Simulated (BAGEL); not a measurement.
**Ge2SiH8 (SMILES [GeH3][SiH2][GeH3]), step by step**

Aim: a single-point energy (HF/def2-SV(P)), then the energy (NEVPT2(2,2)/def2-SV(P)) of Ge2SiH8. 

Program for the calculation: BAGEL 1.2.2.

## Step 1: The system as given

The species is Ge2SiH8 (11 atoms), meant as a singlet with charge 0. SMILES: `[GeH3][SiH2][GeH3]`. One bond was lengthened or shortened from a relaxed shape.

Bond lengths: Ge1–Si2 2.379 Å, Si2–Ge3 2.379 Å, Ge1–H4 1.307 Å, Ge1–H5 1.538 Å, Ge1–H6 1.538 Å, Si2–H7 1.489 Å, Si2–H8 1.489 Å, Ge3–H9 1.538 Å, Ge3–H10 1.538 Å, Ge3–H11 1.538 Å. Some angles: Ge1–Si2–Ge3 110.5°, Ge1–Si2–H7 109.5°, Ge1–Si2–H8 109.5°, Ge3–Si2–H7 109.5°, Ge3–Si2–H8 109.5°, Si2–Ge1–H4 111.3°, Si2–Ge1–H5 110.1°, Si2–Ge1–H6 110.1°, Si2–Ge3–H9 110.1°, Si2–Ge3–H10 110.1°.

## Step 2: A single-point energy at HF/def2-SV(P) (density fitting with svp-jkfit) (run 1)

The input, input.json:

```json
{ "bagel" : [

{
  "title" : "molecule",
  "basis" : "def2-sv_p_.json",
  "df_basis" : "svp-jkfit",
  "geometry" : [
    { "atom" : "Ge", "xyz" : [ -2.86114362,  2.49709544, -1.44386036 ] },
    { "atom" : "Si", "xyz" : [ -1.17078360, -1.62099573, -0.82025074 ] },
    { "atom" : "Ge", "xyz" : [  2.70598954, -1.40518901,  1.44458602 ] },
    { "atom" : "H", "xyz" : [ -4.99530204,  2.41469204, -2.68586774 ] },
    { "atom" : "H", "xyz" : [ -0.98351174,  4.13038573, -2.94543674 ] },
    { "atom" : "H", "xyz" : [ -3.33640974,  3.78021948,  1.12049799 ] },
    { "atom" : "H", "xyz" : [ -0.73539070, -2.84648312, -3.31525614 ] },
    { "atom" : "H", "xyz" : [ -3.01402246, -3.18625588,  0.61801981 ] },
    { "atom" : "H", "xyz" : [  2.28023425, -0.16042641,  4.03634540 ] },
    { "atom" : "H", "xyz" : [  4.63502197,  0.19446416, -0.02788858 ] },
    { "atom" : "H", "xyz" : [  3.83340015, -4.05042764,  1.86675083 ] }
  ]
},
{ "title" : "hf" },
{ "title" : "print", "file" : "orbitals.molden", "orbitals" : true }

]}
```

The basis set def2-SV(P) is read from a file made from the Basis Set Exchange's data (not shown).

Launch:

```sh
$ BAGEL_NUM_THREADS=1 BAGEL input.json > input.out
```

Log:

```text
* using 1 threads per process

  ===============================================================
  ===============================================================

  *** Geometry ***

  { "atom" : "Ge", "xyz" : [     -2.861144,      2.497095,     -1.443860 ] },
  { "atom" : "Si", "xyz" : [     -1.170784,     -1.620996,     -0.820251 ] },
  { "atom" : "Ge", "xyz" : [      2.705990,     -1.405189,      1.444586 ] },
  { "atom" : "H", "xyz" : [     -4.995302,      2.414692,     -2.685868 ] },
  { "atom" : "H", "xyz" : [     -0.983512,      4.130386,     -2.945437 ] },
  { "atom" : "H", "xyz" : [     -3.336410,      3.780219,      1.120498 ] },
  { "atom" : "H", "xyz" : [     -0.735391,     -2.846483,     -3.315256 ] },
  { "atom" : "H", "xyz" : [     -3.014022,     -3.186256,      0.618020 ] },
  { "atom" : "H", "xyz" : [      2.280234,     -0.160426,      4.036345 ] },
  { "atom" : "H", "xyz" : [      4.635022,      0.194464,     -0.027889 ] },
  { "atom" : "H", "xyz" : [      3.833400,     -4.050428,      1.866751 ] },

  Number of auxiliary basis functions:      804

  Since a DF basis is specified, we compute 2- and 3-index integrals:
    o Being stored without compression. Storage requirement is 0.062 GB

  Number of basis functions:       98
  Number of electrons      :       86

    * METHOD: MOLECULE                             0.83

  *** RHF ***

  === Nuclear Repulsion ===
   477.6135714977

      * DIIS with orbital gradients will be used.

  === RHF iteration (def2-sv_p_.json) ===
      0      -4443.59094674          0.00626897           0.42
      1      -4443.64578732          0.00193645           0.40
      2      -4443.65064579          0.00051714           0.40
      3      -4443.65090674          0.00010875           0.40
      4      -4443.65091868          0.00004017           0.40
      5      -4443.65092038          0.00000465           0.40
      6      -4443.65092043          0.00000112           0.40
      7      -4443.65092043          0.00000018           0.40
      8      -4443.65092043          0.00000005           0.40
      9      -4443.65092043          0.00000002           0.40
     10      -4443.65092043          0.00000001           0.40
    * SCF iteration converged.

    * Permanent dipole moment:
           (    0.172986,     0.032893,     0.103024) a.u.

    * METHOD: HF                                   5.06

    * METHOD: PRINT                                0.02

  ===============================================================
```

It took 6.3 s on 1 thread of Arm Neoverse V1, shared host; peak memory 0.26 GiB.

## Step 3: The energy at NEVPT2(2,2)/def2-SV(P) (density fitting with svp-jkfit) (run 2)

The input, calc.json:

```json
{ "bagel" : [

{
  "title" : "molecule",
  "basis" : "def2-sv_p_.json",
  "df_basis" : "svp-jkfit",
  "angstrom" : "false",
  "geometry" : [
    { "atom" : "Ge", "xyz" : [    -2.86114362,     2.49709544,    -1.44386036 ] },
    { "atom" : "Si", "xyz" : [    -1.17078360,    -1.62099573,    -0.82025074 ] },
    { "atom" : "Ge", "xyz" : [     2.70598954,    -1.40518901,     1.44458602 ] },
    { "atom" : "H", "xyz" : [    -4.99530204,     2.41469204,    -2.68586774 ] },
    { "atom" : "H", "xyz" : [    -0.98351174,     4.13038573,    -2.94543674 ] },
    { "atom" : "H", "xyz" : [    -3.33640974,     3.78021948,     1.12049799 ] },
    { "atom" : "H", "xyz" : [    -0.73539070,    -2.84648312,    -3.31525614 ] },
    { "atom" : "H", "xyz" : [    -3.01402246,    -3.18625588,     0.61801981 ] },
    { "atom" : "H", "xyz" : [     2.28023425,    -0.16042641,     4.03634540 ] },
    { "atom" : "H", "xyz" : [     4.63502197,     0.19446416,    -0.02788858 ] },
    { "atom" : "H", "xyz" : [     3.83340015,    -4.05042764,     1.86675083 ] }
  ]
},

{ "title" : "hf" },

{ "title" : "nevpt2", "nstate" : 1, "nact" : 2, "nclosed" : 42, "active" : [38, 53], "maxiter" : 200, "natocc" : "true", "ncore" : 23 },

{ "title" : "print", "file" : "orbitals.molden", "orbitals" : "true" }

]}
```

The basis set def2-SV(P) is read from a file made from the Basis Set Exchange's data (not shown).

Launch:

```sh
$ BAGEL_NUM_THREADS=1 BAGEL calc.json > calc.out
```

Log:

```text
* using 1 threads per process

  ===============================================================
  ===============================================================

  *** Geometry ***

  { "atom" : "Ge", "xyz" : [     -2.861144,      2.497095,     -1.443860 ] },
  { "atom" : "Si", "xyz" : [     -1.170784,     -1.620996,     -0.820251 ] },
  { "atom" : "Ge", "xyz" : [      2.705990,     -1.405189,      1.444586 ] },
  { "atom" : "H", "xyz" : [     -4.995302,      2.414692,     -2.685868 ] },
  { "atom" : "H", "xyz" : [     -0.983512,      4.130386,     -2.945437 ] },
  { "atom" : "H", "xyz" : [     -3.336410,      3.780219,      1.120498 ] },
  { "atom" : "H", "xyz" : [     -0.735391,     -2.846483,     -3.315256 ] },
  { "atom" : "H", "xyz" : [     -3.014022,     -3.186256,      0.618020 ] },
  { "atom" : "H", "xyz" : [      2.280234,     -0.160426,      4.036345 ] },
  { "atom" : "H", "xyz" : [      4.635022,      0.194464,     -0.027889 ] },
  { "atom" : "H", "xyz" : [      3.833400,     -4.050428,      1.866751 ] },

  Number of auxiliary basis functions:      804

  Since a DF basis is specified, we compute 2- and 3-index integrals:
    o Being stored without compression. Storage requirement is 0.062 GB

  Number of basis functions:       98
  Number of electrons      :       86

    * METHOD: MOLECULE                             0.83

  *** RHF ***

  === Nuclear Repulsion ===
   477.6135714977

      * DIIS with orbital gradients will be used.

  === RHF iteration (def2-sv_p_.json) ===
      0      -4443.59094674          0.00626897           0.42
      1      -4443.64578732          0.00193645           0.40
      2      -4443.65064579          0.00051714           0.40
      3      -4443.65090674          0.00010875           0.41
      4      -4443.65091868          0.00004017           0.41
      5      -4443.65092038          0.00000465           0.39
      6      -4443.65092043          0.00000112           0.41
      7      -4443.65092043          0.00000018           0.40
      8      -4443.65092043          0.00000005           0.40
      9      -4443.65092043          0.00000002           0.40
     10      -4443.65092043          0.00000001           0.40
    * SCF iteration converged.

    * Permanent dipole moment:
           (    0.172986,     0.032893,     0.103024) a.u.

    * METHOD: HF                                   5.09

    * freezing 23 orbitals
  ---------------------------
      CASSCF calculation
  ---------------------------

    ==== Active orbitals : =====
         Orbital 38
         Orbital 53
    ============================

    * nstate   :      1
    * nclosed  :     42
    * nact     :      2
    * nvirt    :     54
  === CASSCF iteration (def2-sv_p_.json) ===

    * Using the second-order algorithm

      0  0     -4443.65131194     7.93e-05      0.09

      1  0     -4443.65965831     4.59e-04      1.40

      2  0     -4443.66212498     1.49e-04      1.70

      3  0     -4443.66232872     3.57e-05      1.74

      4  0     -4443.66233293     1.27e-05      1.61

      5  0     -4443.66233307     3.47e-06      1.73

      6  0     -4443.66233308     8.61e-07      1.80

      7  0     -4443.66233308     2.07e-07      1.81

      8  0     -4443.66233308     4.90e-08      1.71

      9  0     -4443.66233308     1.16e-08      1.56

     10  0     -4443.66233308     2.73e-09      1.44

    * Second-order optimization converged. *

     guess   0:   closed 1.                   open ..

  === FCI iteration ===

      0  0     -4443.65083534     6.95e-02      0.00
      1  0     -4443.66232542     1.36e-03      0.00
      2  0 *   -4443.66233308     5.56e-16      0.00

     * ci vector, state   0, <S^2> = 0.0000
       2.     0.9965970681
       .2    -0.0824274465

  === DF-NEVPT2 calculation ===

    * 3-index integral transformation done
    * assembly done

      NEVPT2 correlation energy:   -0.5016894107      0.30

          (+0)     -0.4721186192
          (+0)'    -0.0040826421
          (+1)     -0.0057920716
          (+1)'    -0.0000000000
          (+2)     -0.0001971787
          (-1)     -0.0154848025
          (-1)'     0.0000000000
          (-2)     -0.0040140966

      NEVPT2 total energy:       -4444.1640224884

    * METHOD: NEVPT2                              18.35

    * METHOD: PRINT                                0.02

  ===============================================================
```

Run time: 25 s. Hardware: 1 thread of Arm Neoverse V1, shared host; peak memory 0.28 GiB.

## Step 4: What came out

| quantity | value |
| --- | --- |
| run 1, HF/def2-SV(P): total energy | -4443.65092 Eh |
| run 1, HF/def2-SV(P): dipole moment | 0.52 D |
| run 1, HF/def2-SV(P): HOMO energy | -10.39 eV |
| run 1, HF/def2-SV(P): LUMO energy | 3.45 eV |
| run 1, HF/def2-SV(P): HOMO–LUMO gap | 13.85 eV |
| run 2, NEVPT2(2,2)/def2-SV(P): total energy | -4444.16402 Eh |
